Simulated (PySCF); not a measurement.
# C₃H₅B: NMR shifts at several levels of theory, part 2 of 2

PySCF 2.14.0. Atoms count from 0.

## 9. Shielding tensors: wB97X-D/pcSseg-2

What the job is given:

```
{"job": {"kind": "nmr", "xc": "wB97X-D", "basis": "pcSseg-2", "pop": false}, "charge": 0, "multiplicity": 1}
B      1.620299     0.334862    -0.250784
C      0.125452     0.297196    -0.054084
C     -1.086421     0.676856     0.263239
C     -0.997180    -0.769353     0.034175
H      2.126931     0.992867    -1.129078
H      2.317120    -0.348581     0.463023
H     -1.687931     1.475314     0.693519
H     -1.325096    -1.201649    -0.921886
H     -1.034874    -1.477123     0.878346
```

With the program's defaults for keys left out, this is: GIAO wB97X-D/pcSseg-2 NMR shielding, non-relativistic, gas phase.

The log of the run:

```text
coarse grid: 7448 points
cycle   1  E = -142.0405616300  dE =  5.416e-01  |g| = 2.204e-01  |ddm| = 2.004e+00
cycle   2  E = -142.0518494149  dE = -1.129e-02  |g| = 1.360e-01  |ddm| = 3.387e-01
cycle   3  E = -142.0559747356  dE = -4.125e-03  |g| = 4.747e-02  |ddm| = 1.305e-01
cycle   4  E = -142.0565033561  dE = -5.286e-04  |g| = 1.746e-02  |ddm| = 5.070e-02
cycle   5  E = -142.0565772712  dE = -7.392e-05  |g| = 3.384e-03  |ddm| = 1.673e-02
cycle   6  E = -142.0565817257  dE = -4.455e-06  |g| = 8.234e-04  |ddm| = 4.481e-03
final grid: 71696 points
cycle   7  E = -142.0621296285  dE = -2.514e-04  |g| = 4.924e-03  |ddm| = 6.029e-02
cycle   8  E = -142.0621338971  dE = -4.269e-06  |g| = 2.781e-03  |ddm| = 7.900e-03
cycle   9  E = -142.0621355889  dE = -1.692e-06  |g| = 8.782e-04  |ddm| = 2.605e-03
cycle  10  E = -142.0621358165  dE = -2.276e-07  |g| = 1.902e-04  |ddm| = 9.027e-04
cycle  11  E = -142.0621358270  dE = -1.051e-08  |g| = 8.627e-05  |ddm| = 2.299e-04
cycle  12  E = -142.0621358303  dE = -3.316e-09  |g| = 2.891e-05  |ddm| = 1.251e-04
cycle  13  E = -142.0621358307  dE = -4.140e-10  |g| = 1.014e-05  |ddm| = 4.573e-05
converged SCF energy = -142.0621358307

GIAO shielding tensors (ppm)
atom      isotropic    diamagn.    paramagn.     s11        s22        s33       span
  0 B       27.561     195.768    -168.207    -35.613    -13.965    132.261    167.875
  1 C       45.820     261.221    -215.401    -97.720     63.470    171.709    269.429
  2 C       48.789     257.924    -209.135   -107.675     83.439    170.602    278.277
  3 C      164.084     245.424     -81.340    115.418    147.333    229.500    114.082
  4 H       23.853      28.382      -4.529     18.278     26.164     27.117      8.839
  5 H       24.225      29.071      -4.846     19.054     26.000     27.622      8.569
  6 H       23.195      30.436      -7.240     19.115     24.570     25.900      6.786
  7 H       29.351      30.299      -0.948     24.326     26.658     37.070     12.743
  8 H       29.928      30.269      -0.340     24.812     26.746     38.226     13.414
```

Wall time 17 s (1 thread of Arm Neoverse V2, shared host); peak memory 0.94 GiB.

Key values: δ C1 138.6, C2 135.6, C3 20.3, B0 72.4, H6 8.16, H4 7.32 ppm (means over like atoms).

## 10. Nuclear shieldings: LC-wPBE/pcSseg-2

The job, as its differences from that of step 9:

```diff
@@ -1,2 +1,2 @@
-{"job": {"kind": "nmr", "xc": "wB97X-D", "basis": "pcSseg-2", "pop": false}, "charge": 0, "multiplicity": 1}
+{"job": {"kind": "nmr", "xc": "LC-wPBE", "basis": "pcSseg-2", "pop": false}, "charge": 0, "multiplicity": 1}
 B      1.620299     0.334862    -0.250784
```

With the program's defaults for keys left out, this is: GIAO LC-wPBE/pcSseg-2 NMR shielding, non-relativistic, gas phase.

The log of the run:

```text
coarse grid: 7448 points
cycle   1  E = -141.9814136475  dE =  6.200e-01  |g| = 2.207e-01  |ddm| = 1.970e+00
cycle   2  E = -141.9982244934  dE = -1.681e-02  |g| = 9.720e-02  |ddm| = 3.063e-01
cycle   3  E = -142.0001011110  dE = -1.877e-03  |g| = 5.901e-02  |ddm| = 1.217e-01
cycle   4  E = -142.0009734508  dE = -8.723e-04  |g| = 1.193e-02  |ddm| = 5.749e-02
cycle   5  E = -142.0010156518  dE = -4.220e-05  |g| = 3.235e-03  |ddm| = 1.466e-02
cycle   6  E = -142.0010213748  dE = -5.723e-06  |g| = 1.165e-03  |ddm| = 4.507e-03
final grid: 71696 points
cycle   7  E = -142.0051240201  dE = -7.780e-05  |g| = 3.692e-03  |ddm| = 3.681e-02
cycle   8  E = -142.0051264512  dE = -2.431e-06  |g| = 2.379e-03  |ddm| = 4.782e-03
cycle   9  E = -142.0051277595  dE = -1.308e-06  |g| = 2.958e-04  |ddm| = 1.945e-03
cycle  10  E = -142.0051278218  dE = -6.228e-08  |g| = 1.570e-04  |ddm| = 5.557e-04
cycle  11  E = -142.0051278347  dE = -1.289e-08  |g| = 6.833e-05  |ddm| = 2.118e-04
cycle  12  E = -142.0051278396  dE = -4.945e-09  |g| = 3.741e-05  |ddm| = 1.334e-04
cycle  13  E = -142.0051278410  dE = -1.389e-09  |g| = 1.054e-05  |ddm| = 9.002e-05
cycle  14  E = -142.0051278411  dE = -1.077e-10  |g| = 5.297e-06  |ddm| = 2.076e-05
converged SCF energy = -142.0051278411

GIAO shielding tensors (ppm)
atom      isotropic    diamagn.    paramagn.     s11        s22        s33       span
  0 B       17.763     194.499    -176.736    -51.197    -30.489    134.976    186.173
  1 C       46.388     259.823    -213.435   -103.255     68.291    174.128    277.383
  2 C       48.564     257.551    -208.986   -114.825     85.891    174.627    289.452
  3 C      169.588     244.412     -74.824    121.600    153.317    233.846    112.246
  4 H       23.533      28.467      -4.934     17.484     26.043     27.071      9.587
  5 H       23.896      29.041      -5.145     18.229     25.938     27.523      9.294
  6 H       23.110      30.233      -7.123     18.865     24.397     26.069      7.205
  7 H       29.373      30.468      -1.096     24.283     26.520     37.316     13.033
  8 H       29.904      30.413      -0.509     24.769     26.510     38.434     13.665
```

Run time: 23 s. Hardware: 1 thread of Arm Neoverse V2, shared host; peak memory 0.85 GiB.

This run: δ C1 141.9, C2 139.7, C3 18.7, B0 81.2, H6 8.21, H4 7.60 ppm (means over like atoms).

## 11. Nuclear shieldings: PBE0/STO-3G

The job, as its differences from that of step 10:

```diff
@@ -1,2 +1,2 @@
-{"job": {"kind": "nmr", "xc": "LC-wPBE", "basis": "pcSseg-2", "pop": false}, "charge": 0, "multiplicity": 1}
+{"job": {"kind": "nmr", "xc": "PBE0", "basis": "STO-3G", "pop": true}, "charge": 0, "multiplicity": 1}
 B      1.620299     0.334862    -0.250784
```

With the program's defaults for keys left out, this is: GIAO PBE0/STO-3G NMR shielding, non-relativistic, gas phase.

The log of the run:

```text
coarse grid: 7448 points
cycle   1  E = -140.1550893542  dE =  4.654e-01  |g| = 1.440e-01  |ddm| = 3.861e+00
cycle   2  E = -140.1558924036  dE = -8.030e-04  |g| = 1.621e-01  |ddm| = 4.106e-01
cycle   3  E = -140.1627661124  dE = -6.874e-03  |g| = 5.274e-02  |ddm| = 2.369e-01
cycle   4  E = -140.1635719953  dE = -8.059e-04  |g| = 1.342e-02  |ddm| = 7.880e-02
cycle   5  E = -140.1636365754  dE = -6.458e-05  |g| = 1.395e-03  |ddm| = 2.068e-02
cycle   6  E = -140.1636371730  dE = -5.976e-07  |g| = 7.149e-04  |ddm| = 2.832e-03
final grid: 71696 points
cycle   7  E = -140.1535294243  dE = -5.759e-06  |g| = 2.247e-03  |ddm| = 1.060e-02
cycle   8  E = -140.1535302411  dE = -8.168e-07  |g| = 1.771e-03  |ddm| = 5.725e-03
cycle   9  E = -140.1535312153  dE = -9.743e-07  |g| = 3.948e-04  |ddm| = 2.614e-03
cycle  10  E = -140.1535312600  dE = -4.465e-08  |g| = 1.194e-04  |ddm| = 5.767e-04
cycle  11  E = -140.1535312645  dE = -4.479e-09  |g| = 1.602e-05  |ddm| = 1.600e-04
cycle  12  E = -140.1535312645  dE = -7.466e-11  |g| = 4.660e-06  |ddm| = 2.287e-05
converged SCF energy = -140.1535312645

GIAO shielding tensors (ppm)
atom      isotropic    diamagn.    paramagn.     s11        s22        s33       span
  0 B       51.027     196.504    -145.477    -12.051      6.783    158.350    170.401
  1 C      126.874     259.052    -132.178     26.615    131.180    222.826    196.211
  2 C      122.465     262.400    -139.934      0.874    153.057    213.465    212.591
  3 C      209.491     252.341     -42.850    168.947    197.745    261.782     92.835
  4 H       25.175      29.927      -4.752     19.386     27.342     28.798      9.412
  5 H       25.503      30.424      -4.921     19.863     27.646     29.000      9.138
  6 H       25.609      30.516      -4.907     22.079     26.565     28.185      6.106
  7 H       30.964      31.103      -0.139     26.326     27.971     38.596     12.271
  8 H       31.313      31.142       0.171     26.805     27.701     39.432     12.627
```

Run time: 1.4 s. Hardware: 1 thread of Arm Neoverse V2, shared host; peak memory 0.46 GiB.

Key values: δ C2 112.2, C1 107.8, C3 25.2, B0 77.7, H4 7.27, H6 7.00 ppm (means over like atoms).

## 12. Shielding tensors: PBE0/6-31G

The job, as its differences from that of step 11:

```diff
@@ -1,2 +1,2 @@
-{"job": {"kind": "nmr", "xc": "PBE0", "basis": "STO-3G", "pop": true}, "charge": 0, "multiplicity": 1}
+{"job": {"kind": "nmr", "xc": "PBE0", "basis": "6-31G", "pop": true}, "charge": 0, "multiplicity": 1}
 B      1.620299     0.334862    -0.250784
```

With the program's defaults for keys left out, this is: GIAO PBE0/6-31G NMR shielding, non-relativistic, gas phase.

The log of the run:

```text
coarse grid: 7448 points
cycle   1  E = -141.8513219010  dE =  4.530e-01  |g| = 2.079e-01  |ddm| = 2.758e+00
cycle   2  E = -141.8513866247  dE = -6.472e-05  |g| = 2.224e-01  |ddm| = 5.048e-01
cycle   3  E = -141.8646773849  dE = -1.329e-02  |g| = 6.352e-02  |ddm| = 3.225e-01
cycle   4  E = -141.8655790684  dE = -9.017e-04  |g| = 2.335e-02  |ddm| = 7.210e-02
cycle   5  E = -141.8657278332  dE = -1.488e-04  |g| = 4.718e-03  |ddm| = 3.195e-02
cycle   6  E = -141.8657358118  dE = -7.979e-06  |g| = 1.115e-03  |ddm| = 7.181e-03
final grid: 71696 points
cycle   7  E = -141.8349248622  dE = -9.054e-06  |g| = 5.070e-03  |ddm| = 1.358e-02
cycle   8  E = -141.8349234265  dE =  1.436e-06  |g| = 5.629e-03  |ddm| = 1.265e-02
cycle   9  E = -141.8349325184  dE = -9.092e-06  |g| = 5.775e-04  |ddm| = 6.758e-03
cycle  10  E = -141.8349326190  dE = -1.006e-07  |g| = 1.967e-04  |ddm| = 8.925e-04
cycle  11  E = -141.8349326287  dE = -9.646e-09  |g| = 4.740e-05  |ddm| = 2.061e-04
cycle  12  E = -141.8349326292  dE = -4.871e-10  |g| = 1.965e-05  |ddm| = 6.423e-05
converged SCF energy = -141.8349326292

GIAO shielding tensors (ppm)
atom      isotropic    diamagn.    paramagn.     s11        s22        s33       span
  0 B       44.784     198.700    -153.916    -14.248      6.295    142.305    156.553
  1 C       72.258     250.573    -178.316    -52.362     88.314    180.821    233.182
  2 C       76.936     264.775    -187.839    -59.338    104.258    185.890    245.227
  3 C      178.777     252.708     -73.930    132.336    166.615    237.381    105.045
  4 H       24.101      29.398      -5.297     18.204     25.902     28.196      9.992
  5 H       24.413      29.913      -5.500     18.907     25.755     28.578      9.671
  6 H       24.634      29.878      -5.244     21.297     25.860     26.745      5.449
  7 H       30.091      30.171      -0.081     25.188     27.390     37.694     12.507
  8 H       30.743      30.055       0.688     25.880     27.456     38.892     13.012
```

Wall time 2.4 s (1 thread of Arm Neoverse V2, shared host); peak memory 0.46 GiB.

In short: δ C1 127.3, C2 122.6, C3 20.8, B0 68.4, H4 8.36, H6 7.98 ppm (means over like atoms).

## 13. Run by run: NMR shifts

Shifts (ppm), means over like atoms, with basis size and wall time:

```csv
run,C1,C2,C3,H6,H4,H7,B0,functions,time
PBE0/pcSseg-2,139.0,135.0,23.1,8.18,7.51,1.81,75.7,214,14 s
mPW1PW91/pcSseg-2,138.9,135.1,23.1,8.16,7.45,1.80,75.0,214,14 s
WP04/pcSseg-2,136.0,132.7,22.7,7.77,6.51,1.70,70.8,214,14 s
B97-2/pcSseg-2,135.1,131.8,22.7,8.09,7.31,1.79,71.5,214,14 s
BHandHLYP/pcSseg-2,139.7,134.7,17.9,8.23,7.17,1.72,74.6,214,13 s
CAM-B3LYP/pcSseg-2,142.0,136.3,19.6,8.20,7.45,1.76,78.6,214,17 s
wB97X-D/pcSseg-2,138.6,135.6,20.3,8.16,7.32,1.72,72.4,214,17 s
LC-wPBE/pcSseg-2,141.9,139.7,18.7,8.21,7.60,1.68,81.2,214,23 s
PBE0/STO-3G,107.8,112.2,25.2,7.00,7.27,1.47,77.7,25,1.4 s
PBE0/6-31G,127.3,122.6,20.8,7.98,8.36,2.20,68.4,46,2.4 s
```

## 14. What came out

What follows sums up all 2 parts.

| quantity | value |
| --- | --- |
| point group | C1 |
| rotational constants (main isotopes) | 21.81, 6.57, 5.41 GHz |
| 13C shifts against TMS (PBE0/pcSseg-2) | 139.0, 135.0, 23.1 ppm |
| 1H shifts against TMS (PBE0/pcSseg-2, means over atoms taken as alike) | 8.18, 7.51, 1.81 ppm |
| 11B shifts against BF3·OEt2 (PBE0/pcSseg-2) | 75.7 ppm |
| range of the shift of C1 | 107.8 to 142.0 ppm |
| property runs in this session | 10, of which 0 failed and 1 gave unsound results |

What this shows: Single values in the summary come from the first run of each kind that ended normally (PBE0/pcSseg-2), which need not be the best level. Relaxing lowered the energy by 0.165 eV in 11 steps; the close pair that moved most is B0–H5, from 1.137 to 1.209 Å. In ppm, C1 moves most: its shift spreads over 34.2 ppm, from 107.8 (PBE0/STO-3G) to 142.0 (CAM-B3LYP/pcSseg-2). A minimal basis is unusable for shieldings, so that end is no result.
